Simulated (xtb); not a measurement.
# ZnAlH2OF (SMILES [OH][AlH][Zn][F]) at 4 levels

We compute a comparison of 4 runs (GFN-FF, GFN2-xTB, GFN0-xTB, GFN1-xTB) of ZnAlH2OF. 

The results are computed with xtb 6.7.1.

3 further runs of the same task are left out: 3 set aside as unsound or not needed.

### Step 1. The system as given

The species is ZnAlH2OF (6 atoms), meant as a singlet with charge 0. As SMILES, `[OH][AlH][Zn][F]`. Geometry: a GFN2-xTB relaxation, a rough one for these elements and not checked as a minimum. This is one conformer, not always the lowest.

Bond lengths: O1–Al2 1.632 Å, Al2–Zn3 2.430 Å, Zn3–F4 1.762 Å, O1–H5 0.950 Å, Al2–H6 1.546 Å. Angles: O1–Al2–Zn3 119.7°, Al2–Zn3–F4 124.9°, O1–Al2–H6 123.9°, Zn3–Al2–H6 116.3°, Al2–O1–H5 177.6°.

### Step 2. Energy and gradient at GFN-FF (run 1)

Input file struc.xyz:

```xyz
6
AlFH2OZn
O     -1.14325000     1.38075000    -0.41098000
Al     0.09012000     0.48909000     0.17960000
Zn     0.13939000    -1.90819000    -0.21245000
F      1.47935000    -2.97252000     0.20838000
H     -1.84403000     1.93199000    -0.73751000
H      1.27842000     1.07888000     0.97295000
```

Run with:

```sh
$ xtb struc.xyz --gff --grad | tee xtb.out
```

Output:

```text
* xtb version 6.7.1
[...]
         ::                     SUMMARY                     ::
         :::::::::::::::::::::::::::::::::::::::::::::::::::::
         :: total energy              -0.459848605942 Eh    ::
         :: gradient norm              0.051760154827 Eh/a0 ::
         ::.................................................::
         :: bond energy               -0.398337420214 Eh    ::
         :: angle energy               0.000029407095 Eh    ::
         :: torsion energy             0.000006830901 Eh    ::
         :: repulsion energy           0.035532222942 Eh    ::
         :: electrostat energy        -0.095571255330 Eh    ::
         :: dispersion energy         -0.001686450883 Eh    ::
         :: HB energy                 -0.000000000350 Eh    ::
         :: XB energy                  0.000000000000 Eh    ::
         :: bonded atm energy          0.000178059897 Eh    ::
         :: external energy            0.000000000000 Eh    ::
         :: add. restraining           0.000000000000 Eh    ::
         :: total charge               0.000000000000 e     ::
[...]
molecular dipole:
                 x           y           z       tot (Debye)
 q only:       -0.580       1.085      -0.059       3.130
           -------------------------------------------------
          | TOTAL ENERGY               -0.459848605942 Eh   |
          | GRADIENT NORM               0.051760154827 Eh/α |
           -------------------------------------------------
########################################################################
[WARNING] Runtime exception occurred
-1- gfnff_setup: Could not read topology file.
########################################################################
[...]
```

Standard error:

```text
normal termination of xtb
```

It took 0.04 s on 1 thread of AMD EPYC 7R43 (Zen 3), shared host.

### Step 3. Energy and gradient at GFN2-xTB (run 2)

Input file input.inp:

```
$chrg 0
$spin 0
$end
```

Input file coord:

```
$coord
     -2.160429391978      2.609239346577     -0.776639642699  o
      0.170302118351      0.924246150293      0.339394811983  al
      0.263408924512     -3.605956493750     -0.401472315177  zn
      2.795566342465     -5.617248699973      0.393781129850  f
     -3.484711665594      3.650931975516     -1.393691914173  h
      2.415863672244      2.038787721336      1.838609032955  h
$end
```

Run with:

```sh
$ xtb coord --gfn 2 -I input.inp --json --grad | tee coord.out
```

Output:

```text
* xtb version 6.7.1
[...]
          :  # basis functions                  24          :
[...]
          :  # electrons                        20          :
[...]
          :  Hamiltonian                  GFN2-xTB          :
[...]
          :  net charge                          0          :
          :  unpaired electrons                  0          :
[...]
   *** convergence criteria satisfied after 13 iterations ***
[...]
         ::                     SUMMARY                     ::
         :::::::::::::::::::::::::::::::::::::::::::::::::::::
         :: total energy             -11.557664746871 Eh    ::
         :: gradient norm              0.000715451984 Eh/a0 ::
         :: HOMO-LUMO gap              3.200282383003 eV    ::
         ::.................................................::
         :: SCC energy               -11.607730918809 Eh    ::
         :: -> isotropic ES            0.117564737703 Eh    ::
         :: -> anisotropic ES          0.006058773235 Eh    ::
         :: -> anisotropic XC         -0.005487392924 Eh    ::
         :: -> dispersion             -0.002332373955 Eh    ::
         :: repulsion energy           0.050066171937 Eh    ::
         :: add. restraining           0.000000000000 Eh    ::
         :: total charge               0.000000000000 e     ::
         :::::::::::::::::::::::::::::::::::::::::::::::::::::
[...]
        10        2.0000           -0.3854316             -10.4881 (HOMO)
        11                         -0.2678234              -7.2878 (LUMO)
[...]
     #   Z          covCN         q      C6AA      α(0)
     1   8 o        1.542    -0.441    21.742     6.290
     2  13 al       2.564     0.418    93.461    19.791
     3  30 zn       1.620     0.261   122.080    21.583
     4   9 f        0.673    -0.455    14.261     4.458
     5   1 h        0.806     0.332     0.633     1.249
     6   1 h        0.882    -0.114     6.104     3.867
[...]
molecular dipole:
                 x           y           z       tot (Debye)
 q only:       -1.612       1.831      -0.472
   full:       -1.751       1.608      -0.588       6.224
molecular quadrupole (traceless):
[...]
          | TOTAL ENERGY              -11.557664746871 Eh   |
          | GRADIENT NORM               0.000715451984 Eh/α |
          | HOMO-LUMO GAP               3.200282383003 eV   |
           -------------------------------------------------
[...]
```

Standard error:

```text
normal termination of xtb
```

Run time: 0.052 s. Hardware: 1 thread of AMD EPYC 7R43 (Zen 3), shared host.

### Step 4. Energy and gradient at GFN0-xTB (run 3)

Input file struc.xyz:

```xyz
6

O     -1.14325     1.38075    -0.41098
Al     0.09012     0.48909     0.17960
Zn     0.13939    -1.90819    -0.21245
F      1.47935    -2.97252     0.20838
H     -1.84403     1.93199    -0.73751
H      1.27842     1.07888     0.97295
```

Run with:

```sh
$ xtb struc.xyz --grad --gfn 0 --parallel 1 | tee xtb.out
```

Output:

```text
* xtb version 6.7.1
[...]
          :  # basis functions                  26          :
[...]
          :  # electrons                        20          :
[...]
 Zeroth order Hamiltonian       ...        0 min,  0.000 sec ( 12.824%)
[...]
         ::                     SUMMARY                     ::
         :::::::::::::::::::::::::::::::::::::::::::::::::::::
         :: total energy             -10.476404020468 Eh    ::
         :: gradient norm              0.032876000066 Eh/a0 ::
         :: HOMO-LUMO gap              3.903667926933 eV    ::
         ::.................................................::
         :: H0 energy                -10.415727938100 Eh    ::
         :: repulsion energy           0.048833492967 Eh    ::
         :: electrostat energy        -0.108585324814 Eh    ::
         :: -> Gsolv                   0.000000000000 Eh    ::
         ::    -> Gsasa                0.000000000000 Eh    ::
         ::    -> Gshift               0.000000000000 Eh    ::
         :: dispersion energy         -0.000924250521 Eh    ::
         :: short-range corr.         -0.000000000000 Eh    ::
         :: add. restraining           0.000000000000 Eh    ::
         :: total charge              -0.000000000000 e     ::
         :::::::::::::::::::::::::::::::::::::::::::::::::::::
[...]
        10        2.0000           -0.4004648             -10.8972 (HOMO)
        11                         -0.2570077              -6.9935 (LUMO)
[...]
     #   Z          covCN         q      C6AA      α(0)
     1   8 O        1.542    -0.589    24.816     6.733
     2  13 Al       2.564     0.417   137.121    22.900
     3  30 Zn       1.620    -0.149   121.774    21.660
     4   9 F        0.673    -0.124    10.550     3.743
     5   1 H        0.806     0.391     0.501     1.112
     6   1 H        0.882     0.055     2.268     2.358
[...]
          | TOTAL ENERGY              -10.476404020468 Eh   |
          | GRADIENT NORM               0.032876000066 Eh/α |
          | HOMO-LUMO GAP               3.903667926933 eV   |
           -------------------------------------------------
[...]
```

Standard error:

```text
normal termination of xtb
```

It took 0.052 s on 1 thread of AMD EPYC 7R43 (Zen 3), shared host.

### Step 5. A single-point energy at GFN1-xTB (run 4)

Input file coord:

```
$coord angs
    -1.1432500     1.3807500    -0.4109800  O
     0.0901200     0.4890900     0.1796000  Al
     0.1393900    -1.9081900    -0.2124500  Zn
     1.4793500    -2.9725200     0.2083800  F
    -1.8440300     1.9319900    -0.7375100  H
     1.2784200     1.0788800     0.9729500  H
$end
```

Run with:

```sh
$ xtb coord --gfn 1 --iterations 100 > run.log
```

Output:

```text
* xtb version 6.7.1
[...]
          :  # basis functions                  26          :
[...]
          :  # electrons                        20          :
[...]
          :  Hamiltonian                  GFN1-xTB          :
[...]
          :  net charge                          0          :
          :  unpaired electrons                  0          :
[...]
   *** convergence criteria satisfied after 10 iterations ***
[...]
         ::                     SUMMARY                     ::
         :::::::::::::::::::::::::::::::::::::::::::::::::::::
         :: total energy             -13.093968256141 Eh    ::
         :: gradient norm              0.043616116958 Eh/a0 ::
         :: HOMO-LUMO gap              2.962741811589 eV    ::
         ::.................................................::
         :: SCC energy               -13.141308855075 Eh    ::
         :: -> electrostatic           0.107423976876 Eh    ::
         :: repulsion energy           0.048619260811 Eh    ::
         :: dispersion energy         -0.001278661877 Eh    ::
         :: halogen bond corr.         0.000000000000 Eh    ::
         :: add. restraining           0.000000000000 Eh    ::
         :: total charge               0.000000000000 e     ::
         :::::::::::::::::::::::::::::::::::::::::::::::::::::
[...]
        10        2.0000           -0.3903064             -10.6208 (HOMO)
        11                         -0.2814276              -7.6580 (LUMO)
[...]
     #   Z sym  total        # sym  WBO       # sym  WBO       # sym  WBO
 ---------------------------------------------------------------------------
     1   8 O    2.124 --     2 Al   1.248     5 H    0.843
     2  13 Al   3.022 --     1 O    1.248     3 Zn   0.843     6 H    0.786
                             4 F    0.139
     3  30 Zn   1.699 --     2 Al   0.843     4 F    0.687     6 H    0.147
     4   9 F    0.883 --     3 Zn   0.687     2 Al   0.139
     5   1 H    0.865 --     1 O    0.843
     6   1 H    0.995 --     2 Al   0.786     3 Zn   0.147
 ---------------------------------------------------------------------------
[...]
          | TOTAL ENERGY              -13.093968256141 Eh   |
          | GRADIENT NORM               0.043616116958 Eh/α |
          | HOMO-LUMO GAP               2.962741811589 eV   |
           -------------------------------------------------
[...]
```

Standard error:

```text
normal termination of xtb
```

Run time: 0.048 s. Hardware: 1 thread of AMD EPYC 7R43 (Zen 3), shared host.

### Step 6. The series

```csv
run,level,task,iteration cap,energy (Eh),dipole moment (D),dispersion energy (kJ/mol),largest force (eV/Å),wall time
1,GFN-FF,gradient,–,-0.459849,3.13,-4.43,1.938,0.04 s
2,GFN2-xTB,gradient,–,-11.557665,6.22,-6.12,0.026,0.052 s
3,GFN0-xTB,gradient,–,-10.476404,6.32,-2.43,1.222,0.052 s
4,GFN1-xTB,energy,100,-13.093968,5.71,-3.36,–,0.048 s
```

### Step 7. Results

| quantity | value |
| --- | --- |
| run 4: total energy | -13.09397 Eh |
| run 4: dipole moment | 5.71 D |
| run 4: HOMO energy | -10.62 eV |
| run 4: LUMO energy | -7.66 eV |
| run 4: HOMO–LUMO gap | 2.96 eV |
| run 4: dispersion energy | -3.36 kJ/mol |

The dipole moment (its size) runs from 3.13 D (GFN-FF) to 6.32 D (GFN0-xTB). Over runs 2, 3, 4 the HOMO–LUMO gap runs from 2.96 eV (GFN1-xTB) to 3.90 eV (GFN0-xTB). Force-field and semi-empirical energies have zeros of their own, so their totals don't compare. All runs together took 0.19 s, the longest 0.052 s.
